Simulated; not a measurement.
# TiSi3W: one candidate of a structure search, part 2 of 2

The task: take a trial cell of TiSi3W to zero force and stress.

DFT PBE, scalar-relativistic, plane waves, PAW.

## Step 4: Spin check on a coarse mesh

input.yaml

```yaml
crystal:
  lattice:
    - [4.4933950554, 0.0, 0.0]
    - [0.0, 4.4933950554, 0.0]
    - [0.0, 0.0, 4.4933950554]
  atoms:
    - { symbol: Ti, position: [0.5, 0.5, 0.5], spin: 1.0 }
    - { symbol: Si, position: [0.0, 0.5, 0.5] }
    - { symbol: Si, position: [0.5, 0.0, 0.5] }
    - { symbol: Si, position: [0.5, 0.5, 0.0] }
    - { symbol: W, position: [0.0, 0.0, 0.0] }
basis:
  ecutwfc: 420
kpoints:
  mp_grid: { grid: [4, 4, 4] }
hamiltonian:
  xc: pbe
scf:
  occupations: { method: gaussian, width: 0.1 }
  lower_state_search: "off"
output:
  forces: true
  stress: true
  eigenvalues: true
  populations: true
magnetization:
  spin_polarized: true
```

Command:

```
$ dft run input.yaml --threads 1 --pin off --max-ram 2560MiB --backend cpu --events-out ev --progress --plain --runs-dir out
```

What it wrote (excerpt; [...] marks lines left out):

```text
[...]
SCF converged after 18 iterations
Magnetization: 0.0000 μB (19.0000 up, 19.0000 down)
Absolute magnetization: 0.0000 μB (∫|ρ↑−ρ↓|, with the PAW one-centre terms)
Spin contamination: 0.0000 ħ² per cell (⟨S²⟩ above its minimum at these occupations)
Per-site moments (μB) at R_I (Å): [(-5.594923973807833e-7, 0.9267627301762499), (-5.421334925687207e-7, 0.9267627301762499), (-5.421334925193248e-7, 0.9267627301762499), (-5.421334926579025e-7, 0.9267627301762499), (9.95264410650169e-6, 1.31064042211717)]
Free energy (F): -14784.831381 eV
[...]
E sigma→0 (E₀):  -14784.823778 eV
Entropy (-TS):   -0.015206 eV (-3.041 meV/atom)
Fermi energy:    10.788034 eV
[...]
--- Forces (eV/Å), atoms counted from 1 ---
  atom   1  Ti     0.00000000    -0.00000000     0.00000000
  atom   2  Si     0.00000000     0.00000000     0.00000000
  atom   3  Si     0.00000000     0.00000000     0.00000000
  atom   4  Si     0.00000000    -0.00000000     0.00000000
  atom   5  W     -0.00000000    -0.00000000    -0.00000000
[...]
--- Stress (GPa, compression-positive) ---
        0.160759       0.000000       0.000000
        0.000000       0.160759      -0.000000
        0.000000       0.000000       0.160759
  P = ⅓ Tr σ = 0.1608 GPa (1.608 kbar)
--- Band table (eV; the first three rows and the last of 20) ---
  k-point 0 ↑: bands = ["-63.8178", "-44.7336", "-27.9618", "-27.9618", "-27.9618", "-21.2521", "-21.2521", "-21.2521", "0.0236", "4.2596", "4.2596", "7.8364", "7.8364", "7.8364", "9.6601", "9.6601", "9.6601", "10.1611", "10.1611", "11.0731", "11.7634", "11.7634", "11.7634", "12.4389", "12.4389"]
[...]
--- Löwdin populations: 5 sites ---
  site symbol       q [e]    m [muB]
     0     Ti     12.0779    -0.0000
     1     Si      3.9908    -0.0000
     2     Si      3.9908    -0.0000
     3     Si      3.9908    -0.0000
     4      W     13.6072     0.0000
  spilling = 0.009015 (of n_electrons = 38.000000)
```

It took 9.4 s on 1 thread of Arm Neoverse V1, shared host; peak memory 0.36 GiB.

By site:

```tsv
atom	Löwdin electrons
Ti1	12.08
Si2	3.99
Si3	3.99
Si4	3.99
W5	13.61
```

The Löwdin counts miss 0.34 of the 38 electrons, which the atomic orbitals do not span, so they are no charges.

The same cell is solved with trial moments on Ti. The largest site moment that stays is 0.00 μB and the cell's total 0.00 μB. The workflow keeps spin only above 0.25 μB on a site, so the next run goes without spin.

## Step 5: Final relaxation

The end of the coarse run is made exact in the group found at a tolerance of 0.06 Å and reduced to its primitive cell.

input.yaml

```yaml
crystal:
  lattice:
    - [4.4933950554, 0.0, 0.0]
    - [0.0, 4.4933950554, 0.0]
    - [0.0, 0.0, 4.4933950554]
  atoms:
    - { symbol: Ti, position: [0.5, 0.5, 0.5] }
    - { symbol: Si, position: [0.0, 0.5, 0.5] }
    - { symbol: Si, position: [0.5, 0.0, 0.5] }
    - { symbol: Si, position: [0.5, 0.5, 0.0] }
    - { symbol: W, position: [0.0, 0.0, 0.0] }
basis:
  ecutwfc: 420
kpoints:
  mp_grid: { grid: [8, 8, 8] }
hamiltonian:
  xc: pbe
scf:
  occupations: { method: gaussian, width: 0.1 }
output:
  forces: true
  stress: true
  eigenvalues: true
relax:
  adjacent_minimum: "off"
  f_tol: 0.01
  max_steps: 80
  cell: { stress_tol: 0.05 }
```

Command:

```
$ dft run input.yaml --threads 1 --pin off --max-ram 2560MiB --backend cpu --events-out ev --progress --plain --runs-dir out
```

What it wrote (excerpt; [...] marks lines left out):

```text
Warning: RAYON_NUM_THREADS=1 ignored (pool sized by the plan → 1); use --threads N
[...]
[... 5 set-up lines as earlier in the session ...]
[...]
Crystal: 5 atoms, lattice volume = 90.724 Å³
Basis set: ecut = 420 eV, 1791 PW (Γ), exchange–correlation on 64×64×64 points (8 copies of the dense FFT grid, shifted against one another)
Bands: 24, of which v1, the nominal top of the filled ones, is band 19 counted from 1 (18 counted from 0)
[... 1 set-up line as earlier in the session ...]
Space group: Pm-3m (ITA 221), of the structure as read, at distance tolerance 4.5e-5 Å
k-points: 35 of 512
[...]
--- Stress (GPa, compression-positive) ---
        0.002083       0.000000       0.000000
        0.000000       0.002083       0.000000
        0.000000       0.000000       0.002083
  P = ⅓ Tr σ = 0.0021 GPa (0.021 kbar)
--- Band table (eV; the first three rows and the last of 35) ---
[... band rows left out ...]
[...]
--- Relaxed structure (3 steps of the walk, 3 accepted, 1 SCFs on fresh bases) ---
  F+E_penalty+E_count = -14784.85900310 eV   max|allowed force component| = 4.996e-30 eV/Å   (the final SCF, on the basis selected at the relaxed cell)
  cell:  # Å, volume = 91.2870 Å³
    - [4.502664932598979, 5.296307347064899e-34, 5.135813185032629e-34]
    - [4.975319023000359e-34, 4.502664932598979, 0.0]
    - [5.135813185032629e-34, 0.0, 4.502664932598979]
  atoms:
    - { symbol: Ti, position: [0.5, 0.5, 0.5] }
    - { symbol: Si, position: [-5.02281487772899e-37, 0.5, 0.5] }
    - { symbol: Si, position: [0.5, 1.199894665255245e-37, 0.5] }
    - { symbol: Si, position: [0.5, 0.5, -2.9186590634206776e-48] }
    - { symbol: W, position: [6.138995962307633e-37, -1.1022288201441747e-37, -2.9236630523410977e-48] }
```

Wall time 21 s (1 thread of Arm Neoverse V1, shared host); peak memory 0.4 GiB.

Step by step:

| step | E - E(step 1) (eV/cell) | largest force component (eV/Å) | pressure (GPa) | volume (Å³) |
| --- | --- | --- | --- | --- |
| 1 | 0.0000 | 0.0000 | 0.49 | 90.72 |
| 2 | -0.0007 | 0.0000 | 0.17 | 91.09 |
| 3 | -0.0008 | 0.0000 | 0.00 | 91.29 |
| 4 | -0.0009 | 0.0000 | 0.00 | 91.29 |

Step 1 is the start. Step 4 repeats the geometry before it on a plane-wave basis chosen anew for that cell, so its energy need not be comparable with the rows above.

|  | before | after | change |
| --- | --- | --- | --- |
| a (Å) | 4.493 | 4.503 | +0.2 % |
| b (Å) | 4.493 | 4.503 | +0.2 % |
| c (Å) | 4.493 | 4.503 | +0.2 % |
| volume (Å³/atom) | 18.14 | 18.26 | +0.6 % |
| shortest distance (Å) | 2.247 | 2.251 | +0.2 % |
| space group (0.01 Å) | Pm-3m | Pm-3m | same |

Forces and stress were held to the start's 48 operations: a distortion of lower symmetry was not tested.

## Step 6: What came out

The summary covers parts 1 to 2. Changes of volume or cell count from the first structure of part 1.

| quantity | value |
| --- | --- |
| symmetry at the end (tolerance 0.05 Å) | space group Pm-3m (No. 221) |
| conventional cell | a = 4.503 Å, b = 4.503 Å, c = 4.503 Å, α = 90.00°, β = 90.00°, γ = 90.00° |
| volume | 18.26 Å³/atom |
| energy over the elements | +1.41 eV/atom |
| gap on the mesh | none (metal) |

**Reading.** The space group Pm-3m (No. 221) is kept, and the volume per atom grows by 20.5 % from the first guess. The formation energy is positive, so the separate elements lie lower. No finished test with a distortion of lower symmetry is shown, so the end may be a saddle point. Spin-orbit coupling is left out for W. Other magnetic orders were not searched.
